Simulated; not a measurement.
# CaLuH5: one candidate of a structure search, part 2 of 3

Where does this trial cell of CaLuH5 go when cell and atoms are let free?

DFT PBE, scalar-relativistic, plane waves, PAW.

**3. Coarse relaxation**

input.yaml

```yaml
crystal:
  lattice:
    - [0.0, 3.71567776, 3.71567776]
    - [3.71567776, 0.0, 3.71567776]
    - [3.71567776, 3.71567776, 0.0]
  atoms:
    - { symbol: Ca, position: [0.25, 0.25, 0.25] }
    - { symbol: Lu, position: [0.0, 0.0, 0.0] }
    - { symbol: H, position: [0.5, 0.5, 0.5] }
    - { symbol: H, position: [0.58553583, 0.58553583, 0.58553583] }
    - { symbol: H, position: [0.58553583, 0.58553583, 0.24339252] }
    - { symbol: H, position: [0.58553583, 0.24339252, 0.58553583] }
    - { symbol: H, position: [0.24339252, 0.58553583, 0.58553583] }
basis:
  ecutwfc: 420
kpoints:
  mp_grid: { grid: [4, 4, 4] }
hamiltonian:
  xc: pbe
scf:
  occupations: { method: gaussian, width: 0.1 }
  lower_state_search: "off"
output:
  forces: true
  stress: true
  eigenvalues: true
relax:
  adjacent_minimum: "off"
  f_tol: 0.04
  max_steps: 70
  cell: { stress_tol: 0.4 }
```

Run with:

```
> dft run input.yaml --threads 1 --pin off --max-ram 2048MiB --backend cpu --events-out ev --progress --plain --runs-dir out
```

The program printed:

```text
Warning: RAYON_NUM_THREADS=1 ignored (pool sized by the plan → 1); use --threads N
Engine: dft, x86_64-unknown-linux-gnu
Pseudopotentials: kind: paw
Pseudopotential: Ca, paw, valence charge 10, recommended cutoff 420 eV (normal), Ca.paw
Pseudopotential: Lu, paw, valence charge 25, recommended cutoff 420 eV (normal), Lu.paw
Pseudopotential: H, paw, valence charge 1, recommended cutoff 420 eV (normal), H.paw
Functional definition: PBE
  parameter kappa = 0.804
  parameter beta = 0.06672455060314922
  exchange = pbe_x(kappa = kappa, mu = beta*pi^2/3)
  correlation = pbe_c(beta = beta)
Crystal: 7 atoms, lattice volume = 102.599 Å³
Basis set: ecut = 420 eV, 1989 PW (Γ), exchange–correlation on 72×72×72 points (8 copies of the dense FFT grid, shifted against one another)
Bands: 27, of which v1, the nominal top of the filled ones, is band 20 counted from 1 (19 counted from 0)
Symmetry: 24 space group operations
Space group: F-43m (ITA 216), of the structure as read, at distance tolerance 4.7e-5 Å
k-points: 8 of 64 (time reversal used)
Non-local potential: Ca, projectors of the file, l = 0: 3, l = 1: 2, l = 2: 2
Non-local potential: Lu, projectors of the file, l = 0: 3, l = 1: 2, l = 2: 2, l = 3: 3
Non-local potential: H, projectors of the file, l = 0: 2, l = 1: 1
PAW form: soft (Blöchl's): semilocal exchange-correlation on the pseudo side does not see the compensation charge
PAW one-centre angular grid: Ca, 110 points (default); XC on 64 Gauss nodes
PAW one-centre angular grid: Lu, 590 points (default); XC on 64 Gauss nodes
PAW one-centre angular grid: H, 110 points (default); XC on 64 Gauss nodes
Initial density: superposition of atomic densities (neutral atoms: chi_scale 0, normalization atom), corrected by the library's trained network
Initial wavefunctions: pseudopotential atomic-orbital guess
Functional: x = pbe(κ = 0.804, μ = 0.2195149727645171), c = pbe(β = 0.06672455060314922)
SCF iter   1: F=—  HF=-16622.455995 eV  |F-HF|=—  |Δ(HF+E_count)|=         —  Δρ=6.13e-3  dr2=4.76e-2  ethr=1.77e-3  ⟨swp⟩=6.8  Hψ=1033  notcnv=0
preconditioner: auto → LDOS  [insulator: Δε(μ)=0.144 eV  Ē_g=6.888 eV  σ=0.100 eV  W_gap=0.60  n_scr=14 (ndim 8)  ℏωp=18.0 eV  f_vac=0.021  D(μ)=1.48/eV (n_scr^D=8)  ε∞_Penn≈7.8  β→1.0]
SCF iter   2: F=—  HF=-16622.453351 eV  |F-HF|=—  |Δ(HF+E_count)|=   2.64e-3  Δρ=1.48e-3  dr2=2.02e-3  ethr=1.19e-4  ⟨swp⟩=2.0  Hψ=420  notcnv=0  defer=12
SCF iter   3: F=—  HF=-16622.454359 eV  |F-HF|=—  |Δ(HF+E_count)|=   1.01e-3  Δρ=4.99e-4  dr2=2.57e-4  ethr=5.05e-6  ⟨swp⟩=2.1  Hψ=350  notcnv=0  defer=12
SCF iter   4: F=—  HF=-16622.454445 eV  |F-HF|=—  |Δ(HF+E_count)|=   8.60e-5  Δρ=5.29e-4  dr2=3.25e-4  ethr=6.43e-7  ⟨swp⟩=2.9  Hψ=406  notcnv=0  defer=12
SCF iter   5: F=—  HF=-16622.454239 eV  |F-HF|=—  |Δ(HF+E_count)|=   2.06e-4  Δρ=2.25e-4  dr2=4.95e-5  ethr=6.43e-7  ⟨swp⟩=2.0  Hψ=345  notcnv=0  defer=12
SCF iter   6: F=—  HF=-16622.454175 eV  |F-HF|=—  |Δ(HF+E_count)|=   6.39e-5  Δρ=7.65e-5  dr2=5.68e-6  ethr=1.24e-7  ⟨swp⟩=2.1  Hψ=371  notcnv=0  defer=12
SCF iter   7: F=—  HF=-16622.454168 eV  |F-HF|=—  |Δ(HF+E_count)|=   6.84e-6  Δρ=1.33e-5  dr2=1.49e-7  ethr=1.42e-8  ⟨swp⟩=2.1  Hψ=374  notcnv=0  defer=10
SCF iter   8: F=-16622.454168 eV  HF=-16622.454168 eV  |F-HF|=2.06e-9  |Δ(HF+E_count)|=   2.09e-7  Δρ=1.42e-6  dr2=1.50e-9  ethr=2.50e-10  ⟨swp⟩=9.6  Hψ=1140  notcnv=0
SCF 1 converged in 8 iterations: F = -16622.454168 eV  dr2 = 1.50e-9
relax step   1: F+E_penalty+E_count = -16622.45416758 eV  Δ(F+E_penalty+E_count) = +0.000e0 eV  max|allowed force component| = 8.555e-1 eV/Å  Δτ_max = 0.0000 Å  P = -2.061 GPa  Ω = 102.599 Å³  (8 SCF iters, dr2 threshold 1.00e-7 eV, accepted)
Crystal: 7 atoms, lattice volume = 97.671 Å³
Basis set: ecut = 420 eV, 1917 PW (Γ), exchange–correlation on 72×72×72 points (8 copies of the dense FFT grid, shifted against one another)
Initial density: handed on by an earlier stage of this run
Initial wavefunctions: those handed on with the density
iter 1 solved again at ethr=2.57e-4 eV; its pass at ethr=3.10e-3 eV (dr2=1.03e-1 eV) is discarded
SCF iter   1: F=—  HF=-16623.254264 eV  |F-HF|=—  |Δ(HF+E_count)|=         —  Δρ=1.04e-2  dr2=1.08e-1  ethr=2.57e-4  ⟨swp⟩=1.1  Hψ=1266  notcnv=0
preconditioner: auto → none  [insulator: Δε(μ)=0.116 eV  Ē_g=6.789 eV  σ=0.100 eV  W_gap=0.54  n_scr=14 (ndim 8)  ℏωp=18.4 eV  f_vac=0.000  D(μ)=2.32/eV (n_scr^D=14)  ε∞_Penn≈8.4]
SCF iter   2: F=—  HF=-16623.223663 eV  |F-HF|=—  |Δ(HF+E_count)|=   3.06e-2  Δρ=3.76e-3  dr2=9.75e-3  ethr=2.57e-4  ⟨swp⟩=2.0  Hψ=341  notcnv=0
SCF iter   3: F=—  HF=-16623.223129 eV  |F-HF|=—  |Δ(HF+E_count)|=   5.34e-4  Δρ=1.19e-3  dr2=9.66e-4  ethr=2.44e-5  ⟨swp⟩=2.0  Hψ=334  notcnv=0
SCF iter   4: F=—  HF=-16623.222490 eV  |F-HF|=—  |Δ(HF+E_count)|=   6.39e-4  Δρ=5.25e-4  dr2=1.46e-4  ethr=2.42e-6  ⟨swp⟩=2.0  Hψ=412  notcnv=0
SCF iter   5: F=—  HF=-16623.222519 eV  |F-HF|=—  |Δ(HF+E_count)|=   2.96e-5  Δρ=1.62e-4  dr2=1.23e-5  ethr=3.65e-7  ⟨swp⟩=2.0  Hψ=347  notcnv=0
SCF iter   6: F=—  HF=-16623.222532 eV  |F-HF|=—  |Δ(HF+E_count)|=   1.27e-5  Δρ=4.51e-5  dr2=1.01e-6  ethr=3.07e-8  ⟨swp⟩=2.0  Hψ=308  notcnv=0
SCF iter   7: F=-16623.222533 eV  HF=-16623.222533 eV  |F-HF|=2.78e-8  |Δ(HF+E_count)|=   1.39e-6  Δρ=8.78e-6  dr2=4.13e-8  ethr=1.75e-9  ⟨swp⟩=9.0  Hψ=1100  notcnv=0
SCF 2 converged in 7 iterations: F = -16623.222533 eV  dr2 = 4.13e-8
relax step   2: F+E_penalty+E_count = -16623.22253336 eV  Δ(F+E_penalty+E_count) = -7.684e-1 eV  max|allowed force component| = 2.171e-1 eV/Å  Δτ_max = 0.1950 Å  P = -4.236 GPa  Ω = 97.671 Å³  energy of the carried Pulay correction = +2.954e-3 eV  (7 SCF iters, dr2 threshold 7.00e-7 eV, accepted)
Crystal: 7 atoms, lattice volume = 83.886 Å³
Basis set: ecut = 420 eV, 1639 PW (Γ), exchange–correlation on 72×72×72 points (8 copies of the dense FFT grid, shifted against one another)
iter 1 solved again at ethr=1.22e-4 eV; its pass at ethr=3.10e-3 eV (dr2=4.87e-2 eV) is discarded
SCF iter   1: F=—  HF=-16623.654488 eV  |F-HF|=—  |Δ(HF+E_count)|=         —  Δρ=7.73e-3  dr2=5.11e-2  ethr=1.22e-4  ⟨swp⟩=1.0  Hψ=1273  notcnv=0
preconditioner: auto → Kerker (q_TF=auto, 2.411 Å⁻¹)  [metal: Δε(μ)=0.087 eV  Ē_g=6.811 eV  σ=0.100 eV  W_gap=0.46  n_scr=14 (ndim 8)  ℏωp=19.9 eV  f_vac=0.000  D(μ)=3.21/eV (n_scr^D=26)]
SCF iter   2: F=—  HF=-16623.643468 eV  |F-HF|=—  |Δ(HF+E_count)|=   1.10e-2  Δρ=3.55e-3  dr2=1.36e-2  ethr=1.22e-4  ⟨swp⟩=2.0  Hψ=349  notcnv=0
SCF iter   3: F=—  HF=-16623.640691 eV  |F-HF|=—  |Δ(HF+E_count)|=   2.78e-3  Δρ=2.36e-3  dr2=5.22e-3  ethr=3.41e-5  ⟨swp⟩=2.0  Hψ=343  notcnv=0
SCF iter   4: F=—  HF=-16623.638414 eV  |F-HF|=—  |Δ(HF+E_count)|=   2.28e-3  Δρ=7.58e-4  dr2=4.69e-4  ethr=1.31e-5  ⟨swp⟩=2.0  Hψ=368  notcnv=0  defer=2
SCF iter   5: F=—  HF=-16623.638532 eV  |F-HF|=—  |Δ(HF+E_count)|=   1.18e-4  Δρ=1.34e-4  dr2=2.31e-5  ethr=1.17e-6  ⟨swp⟩=2.0  Hψ=370  notcnv=0  defer=2
SCF iter   6: F=—  HF=-16623.638542 eV  |F-HF|=—  |Δ(HF+E_count)|=   1.03e-5  Δρ=5.76e-5  dr2=5.58e-6  ethr=5.77e-8  ⟨swp⟩=2.0  Hψ=367  notcnv=0  defer=2
SCF iter   7: F=—  HF=-16623.638545 eV  |F-HF|=—  |Δ(HF+E_count)|=   2.61e-6  Δρ=1.98e-5  dr2=7.76e-7  ethr=1.39e-8  ⟨swp⟩=2.0  Hψ=368  notcnv=0  defer=2
SCF iter   8: F=-16623.638545 eV  HF=-16623.638545 eV  |F-HF|=3.05e-8  |Δ(HF+E_count)|=   1.72e-7  Δρ=7.65e-6  dr2=9.08e-8  ethr=1.75e-9  ⟨swp⟩=8.5  Hψ=1007  notcnv=0
SCF 3 converged in 8 iterations: F = -16623.638545 eV  dr2 = 9.08e-8
relax step   3: F+E_penalty+E_count = -16623.63854524 eV  Δ(F+E_penalty+E_count) = -4.160e-1 eV  max|allowed force component| = 1.397e-1 eV/Å  Δτ_max = 0.1055 Å  P = -2.006 GPa  Ω = 83.886 Å³  energy of the carried Pulay correction = +1.205e-2 eV  (8 SCF iters, dr2 threshold 7.00e-7 eV, accepted)
Crystal: 7 atoms, lattice volume = 72.726 Å³
Basis set: ecut = 420 eV, 1411 PW (Γ), exchange–correlation on 72×72×72 points (8 copies of the dense FFT grid, shifted against one another)
iter 1 solved again at ethr=1.28e-4 eV; its pass at ethr=3.10e-3 eV (dr2=5.11e-2 eV) is discarded
SCF iter   1: F=—  HF=-16623.741003 eV  |F-HF|=—  |Δ(HF+E_count)|=         —  Δρ=8.61e-3  dr2=5.13e-2  ethr=1.28e-4  ⟨swp⟩=1.0  Hψ=1202  notcnv=0
preconditioner: auto → Kerker (q_TF=auto, 2.470 Å⁻¹)  [metal: Δε(μ)=0.077 eV  Ē_g=10.508 eV  σ=0.100 eV  W_gap=0.39  n_scr=14 (ndim 8)  ℏωp=23.8 eV  f_vac=0.000  D(μ)=3.61/eV (n_scr^D=26)]
SCF iter   2: F=—  HF=-16623.729593 eV  |F-HF|=—  |Δ(HF+E_count)|=   1.14e-2  Δρ=3.93e-3  dr2=1.34e-2  ethr=1.28e-4  ⟨swp⟩=2.0  Hψ=343  notcnv=0
SCF iter   3: F=—  HF=-16623.726529 eV  |F-HF|=—  |Δ(HF+E_count)|=   3.06e-3  Δρ=2.56e-3  dr2=5.08e-3  ethr=3.35e-5  ⟨swp⟩=2.0  Hψ=341  notcnv=0
SCF iter   4: F=—  HF=-16623.724664 eV  |F-HF|=—  |Δ(HF+E_count)|=   1.87e-3  Δρ=8.57e-4  dr2=4.07e-4  ethr=1.27e-5  ⟨swp⟩=2.0  Hψ=369  notcnv=0  defer=2
SCF iter   5: F=—  HF=-16623.724811 eV  |F-HF|=—  |Δ(HF+E_count)|=   1.47e-4  Δρ=2.18e-4  dr2=3.19e-5  ethr=1.02e-6  ⟨swp⟩=2.0  Hψ=366  notcnv=0  defer=2
SCF iter   6: F=—  HF=-16623.724822 eV  |F-HF|=—  |Δ(HF+E_count)|=   1.03e-5  Δρ=5.32e-5  dr2=2.68e-6  ethr=7.98e-8  ⟨swp⟩=2.0  Hψ=369  notcnv=0  defer=2
SCF iter   7: F=-16623.724823 eV  HF=-16623.724824 eV  |F-HF|=9.39e-8  |Δ(HF+E_count)|=   1.75e-6  Δρ=2.33e-5  dr2=5.51e-7  ethr=1.75e-9  ⟨swp⟩=9.0  Hψ=1200  notcnv=0
SCF 4 converged in 7 iterations: F = -16623.724823 eV  dr2 = 5.51e-7
relax step   4: F+E_penalty+E_count = -16623.72482342 eV  Δ(F+E_penalty+E_count) = -8.628e-2 eV  max|allowed force component| = 3.879e-2 eV/Å  Δτ_max = 0.1106 Å  P = +2.107 GPa  Ω = 72.726 Å³  energy of the carried Pulay correction = +2.046e-2 eV  (7 SCF iters, dr2 threshold 7.00e-7 eV, accepted)
Crystal: 7 atoms, lattice volume = 76.200 Å³
Basis set: ecut = 420 eV, 1459 PW (Γ), exchange–correlation on 72×72×72 points (8 copies of the dense FFT grid, shifted against one another)
iter 1 solved again at ethr=1.24e-5 eV; its pass at ethr=3.10e-3 eV (dr2=4.94e-3 eV) is discarded
SCF iter   1: F=—  HF=-16623.745976 eV  |F-HF|=—  |Δ(HF+E_count)|=         —  Δρ=2.67e-3  dr2=5.37e-3  ethr=1.24e-5  ⟨swp⟩=1.0  Hψ=1156  notcnv=0
preconditioner: auto → Kerker (q_TF=auto, 2.450 Å⁻¹)  [metal: Δε(μ)=0.010 eV  Ē_g=10.640 eV  σ=0.100 eV  W_gap=0.06  n_scr=14 (ndim 8)  ℏωp=23.3 eV  f_vac=0.000  D(μ)=3.87/eV (n_scr^D=26)]
SCF iter   2: F=—  HF=-16623.744968 eV  |F-HF|=—  |Δ(HF+E_count)|=   1.01e-3  Δρ=1.16e-3  dr2=1.44e-3  ethr=1.24e-5  ⟨swp⟩=2.0  Hψ=313  notcnv=0
SCF iter   3: F=—  HF=-16623.744615 eV  |F-HF|=—  |Δ(HF+E_count)|=   3.52e-4  Δρ=8.81e-4  dr2=8.37e-4  ethr=3.59e-6  ⟨swp⟩=2.0  Hψ=278  notcnv=0
SCF iter   4: F=—  HF=-16623.744422 eV  |F-HF|=—  |Δ(HF+E_count)|=   1.93e-4  Δρ=3.13e-4  dr2=1.28e-4  ethr=2.09e-6  ⟨swp⟩=2.0  Hψ=380  notcnv=0
SCF iter   5: F=—  HF=-16623.744409 eV  |F-HF|=—  |Δ(HF+E_count)|=   1.28e-5  Δρ=9.74e-5  dr2=1.21e-5  ethr=3.20e-7  ⟨swp⟩=2.0  Hψ=395  notcnv=0
SCF iter   6: F=—  HF=-16623.744410 eV  |F-HF|=—  |Δ(HF+E_count)|=   6.22e-7  Δρ=2.98e-5  dr2=7.03e-7  ethr=3.01e-8  ⟨swp⟩=2.0  Hψ=375  notcnv=0
SCF iter   7: F=-16623.744410 eV  HF=-16623.744410 eV  |F-HF|=1.07e-7  |Δ(HF+E_count)|=   3.17e-7  Δρ=1.36e-5  dr2=1.65e-7  ethr=1.75e-9  ⟨swp⟩=6.8  Hψ=1035  notcnv=0
SCF 5 converged in 7 iterations: F = -16623.744410 eV  dr2 = 1.65e-7
relax step   5: F+E_penalty+E_count = -16623.74441021 eV  Δ(F+E_penalty+E_count) = -1.959e-2 eV  max|allowed force component| = 2.184e-2 eV/Å  Δτ_max = 0.0138 Å  P = -0.037 GPa  Ω = 76.200 Å³  energy of the carried Pulay correction = +1.773e-2 eV  (7 SCF iters, dr2 threshold 7.00e-7 eV, accepted)
Basis set: ecut = 420 eV, 1459 PW (Γ), exchange–correlation on 64×64×64 points (8 copies of the dense FFT grid, shifted against one another)
Initial wavefunctions: pseudopotential atomic-orbital guess (no wavefunctions were taken with the density)
iter 1 solved again at ethr=2.24e-7 eV; its pass at ethr=3.10e-3 eV (dr2=8.96e-5 eV) is discarded
SCF iter   1: F=—  HF=-16623.734960 eV  |F-HF|=—  |Δ(HF+E_count)|=         —  Δρ=4.76e-4  dr2=1.97e-5  ethr=2.24e-7  ⟨swp⟩=4.5  Hψ=2001  notcnv=0
preconditioner: auto → Kerker (q_TF=auto, 2.450 Å⁻¹)  [metal: Δε(μ)=0.012 eV  Ē_g=10.588 eV  σ=0.100 eV  W_gap=0.07  n_scr=14 (ndim 8)  ℏωp=23.3 eV  f_vac=0.000  D(μ)=3.87/eV (n_scr^D=26)]
SCF iter   2: F=—  HF=-16623.735061 eV  |F-HF|=—  |Δ(HF+E_count)|=   1.01e-4  Δρ=2.57e-4  dr2=6.41e-6  ethr=4.92e-8  ⟨swp⟩=2.1  Hψ=332  notcnv=0
SCF iter   3: F=—  HF=-16623.735093 eV  |F-HF|=—  |Δ(HF+E_count)|=   3.23e-5  Δρ=1.19e-4  dr2=1.19e-6  ethr=1.60e-8  ⟨swp⟩=2.0  Hψ=328  notcnv=0
SCF iter   4: F=—  HF=-16623.735104 eV  |F-HF|=—  |Δ(HF+E_count)|=   1.10e-5  Δρ=7.02e-6  dr2=3.23e-8  ethr=2.98e-9  ⟨swp⟩=2.2  Hψ=372  notcnv=0
SCF iter   5: F=—  HF=-16623.735104 eV  |F-HF|=—  |Δ(HF+E_count)|=   4.12e-8  Δρ=2.41e-6  dr2=6.83e-9  ethr=1.12e-11  ⟨swp⟩=8.2  Hψ=1337  notcnv=0
SCF iter   6: F=-16623.735104 eV  HF=-16623.735104 eV  |F-HF|=3.82e-10  |Δ(HF+E_count)|=   1.35e-9  Δρ=1.29e-6  dr2=1.95e-9  ethr=1.12e-11  ⟨swp⟩=6.0  Hψ=970  notcnv=0
SCF 6 converged in 6 iterations: F = -16623.735104 eV  dr2 = 1.95e-9
relax step   6: F+E_penalty+E_count = -16623.73510442 eV  Δ(F+E_penalty+E_count) = +9.306e-3 eV  max|allowed force component| = 2.094e-2 eV/Å  Δτ_max = 0.0000 Å  P = -0.132 GPa  Ω = 76.200 Å³  stress off target by 1.32e-1 GPa  SCF on the basis re-selected at this cell (its energy is not comparable with the rows above)  (6 SCF iters)
basis re-selected at this cell: Δ(F+E_penalty+E_count) = +9.306e-3 eV, ΔP = -0.095 GPa vs the last step (what re-selecting the basis moved, of the pressure what is left beyond the Pulay correction that the steps carried, after the strain that the cell walked since its last selection, with what the two solves' SCF thresholds leave and, on support functions, any second-order correction that the steps lacked; it is no measure of the basis error at this ecutwfc). The dense FFT grid was sized anew with the basis: this SCF ran on 32×32×32 points, the steps before it on 36×36×36, so part of this shift can come from that change (see relax.cell in the input reference). This SCF's stress stands 1.32e-1 GPa from its target on what of the cell is left free (relax.cell.stress_tol is 4.00e-1 GPa) and its largest allowed force component is 2.09e-2 eV/Å (relax.f_tol is 4.00e-2 eV/Å): within both
SCF converged after 6 iterations
Free energy (F): -16623.735104 eV
Harris-Foulkes:  -16623.735104 eV  (|F-HF|=3.82e-10)
Internal energy: -16623.715743 eV  (E = F + TS)
E sigma→0 (E₀):  -16623.725424 eV
Entropy (-TS):   -0.019361 eV (-2.766 meV/atom)
Fermi energy:    9.126472 eV
--- Per-component energies (eV) ---
  E_band       = -274.025110
  E_kinetic    = 756.543279
  E_local      = -8636.287321  (includes V_loc(G=0)·N_el)
  E_nonlocal   = 649.634556
  E_hartree    = 3578.160217
  E_xc         = -397.430080
  E_vxc        = -484.020630  (∫ρ·V_xc dr)
  E_paw        = -8235.632415  (= ΣΔE_a)
  E_vpaw       = 283.790415  (= ΣTr[D̂ρ^β])
  E_aug_tail   = -0.004623  (compensation charges beyond the density's cutoff)
  E_ewald      = -4338.699356
  E_smearing   = -0.019361  (= −TS)
  E_closure    = 0.000000  (closes the sum)
  Σ components = -16623.735104   (vs F -16623.735104, Δ=0.00e0)
--- Forces (eV/Å), atoms counted from 1 ---
  atom   1  Ca    -0.00000000    -0.00000000    -0.00000000
  atom   2  Lu     0.00000000     0.00000000     0.00000000
  atom   3  H     -0.00000000     0.00000000     0.00000000
  atom   4  H     -0.02093878    -0.02093878    -0.02093878
  atom   5  H      0.02093878     0.02093878    -0.02093878
  atom   6  H      0.02093878    -0.02093878     0.02093878
  atom   7  H     -0.02093878     0.02093878     0.02093878
  max |Σ_I F_I| component: 1.04e-17 eV/Å
--- Stress (GPa, compression-positive) ---
       -0.131770      -0.000000      -0.000000
       -0.000000      -0.131770      -0.000000
       -0.000000      -0.000000      -0.131770
  P = ⅓ Tr σ = -0.1318 GPa (-1.318 kbar)
--- Band table (eV; the first three rows and the last of 8) ---
  k-point 0: bands = ["-48.6793", "-32.6625", "-19.3670", "-19.3670", "-19.3670", "-13.7496", "-13.7496", "-13.7496", "-0.4871", "2.5715", "2.5804", "2.5804", "2.5804", "2.5878", "2.5878", "2.5878", "6.7234", "6.7234", "6.7234", "7.9690", "8.8060", "8.8060", "10.1972", "10.1972", "10.1972", "11.7603", "11.7603"]
  k-point 1: bands = ["-48.6791", "-32.6633", "-19.3703", "-19.3703", "-19.3696", "-13.7592", "-13.7451", "-13.7451", "-0.0045", "2.5724", "2.5773", "2.5805", "2.5805", "2.5864", "2.5864", "2.5880", "4.9799", "6.3192", "6.3192", "8.5108", "9.6745", "9.6745", "10.2481", "10.2481", "10.3983", "12.0449", "12.0449"]
  k-point 2: bands = ["-48.6790", "-32.6642", "-19.3735", "-19.3735", "-19.3723", "-13.7677", "-13.7406", "-13.7406", "0.6547", "2.5735", "2.5761", "2.5761", "2.5882", "2.5894", "2.5894", "2.5909", "3.6704", "6.0808", "6.0808", "9.1364", "9.6739", "9.6739", "9.7467", "11.5184", "11.5184", "12.2146", "12.2146"]
  k-point 7: bands = ["-48.6789", "-32.6647", "-19.3869", "-19.3826", "-19.3557", "-13.7767", "-13.7410", "-13.7310", "0.8296", "2.5715", "2.5723", "2.5794", "2.5818", "2.5867", "2.5883", "2.5947", "3.9307", "5.7452", "6.1335", "8.6398", "9.1244", "9.8815", "10.0536", "10.9803", "12.0850", "12.1517", "12.2705"]
--- Relaxed structure (5 steps of the walk, 5 accepted, 1 SCFs on fresh bases) ---
  F+E_penalty+E_count = -16623.73510442 eV   max|allowed force component| = 2.094e-2 eV/Å   (the final SCF, on the basis selected at the relaxed cell)
  cell:  # Å, volume = 76.2002 Å³
    - [-1.6666534954297827e-34, 3.3649253555333134, 3.364925355533314]
    - [3.3649253555333134, -3.777480865008767e-33, 3.364925355533314]
    - [3.3649253555333134, 3.3649253555333134, -2.4017290986883026e-33]
  atoms:
    - { symbol: Ca, position: [0.24999999999999997, 0.24999999999999997, 0.25] }
    - { symbol: Lu, position: [-5.295706674705914e-18, -8.497073278792806e-18, -9.497500342569958e-18] }
    - { symbol: H, position: [0.4999999999999999, 0.4999999999999999, 0.5] }
    - { symbol: H, position: [0.6185429337061253, 0.6185429337061253, 0.6185429337061253] }
    - { symbol: H, position: [0.6185429337061253, 0.6185429337061253, 0.14437119888162386] }
    - { symbol: H, position: [0.6185429337061252, 0.14437119888162375, 0.6185429337061255] }
    - { symbol: H, position: [0.14437119888162375, 0.6185429337061252, 0.6185429337061255] }
```

Run time: 14 s. Hardware: 1 thread of Intel Xeon Platinum 8488C (Sapphire Rapids), shared host; peak memory 0.51 GiB.

Step by step:

```csv
step,energy from step 1 (eV/cell),largest force component (eV/Å),pressure (GPa),volume (Å³)
1,0.0000,0.8555,-2.06,102.60
2,-0.7684,0.2171,-4.24,97.67
3,-1.1844,0.1397,-2.01,83.89
4,-1.2707,0.0388,2.11,72.73
5,-1.2902,0.0218,-0.04,76.20
6,-1.2809,0.0209,-0.13,76.20
```

Step 1 is the start. Step 6 repeats the geometry before it on a plane-wave basis chosen anew for that cell, so its energy need not be comparable with the rows above.

Lengths and angles in the start's conventional setting:

|  | before | after | change |
| --- | --- | --- | --- |
| a (Å) | 7.431 | 6.730 | -9.4 % |
| b (Å) | 7.431 | 6.730 | -9.4 % |
| c (Å) | 7.431 | 6.730 | -9.4 % |
| volume (Å³/atom) | 14.66 | 10.89 | -25.7 % |
| shortest distance (Å) | 1.101 | 1.382 | +25.5 % |
| space group (0.01 Å) | F-43m | F-43m | same |

Forces and stress were held to the start's 24 operations: a distortion of lower symmetry was not tested.

(Continued in part 3 of 3.)
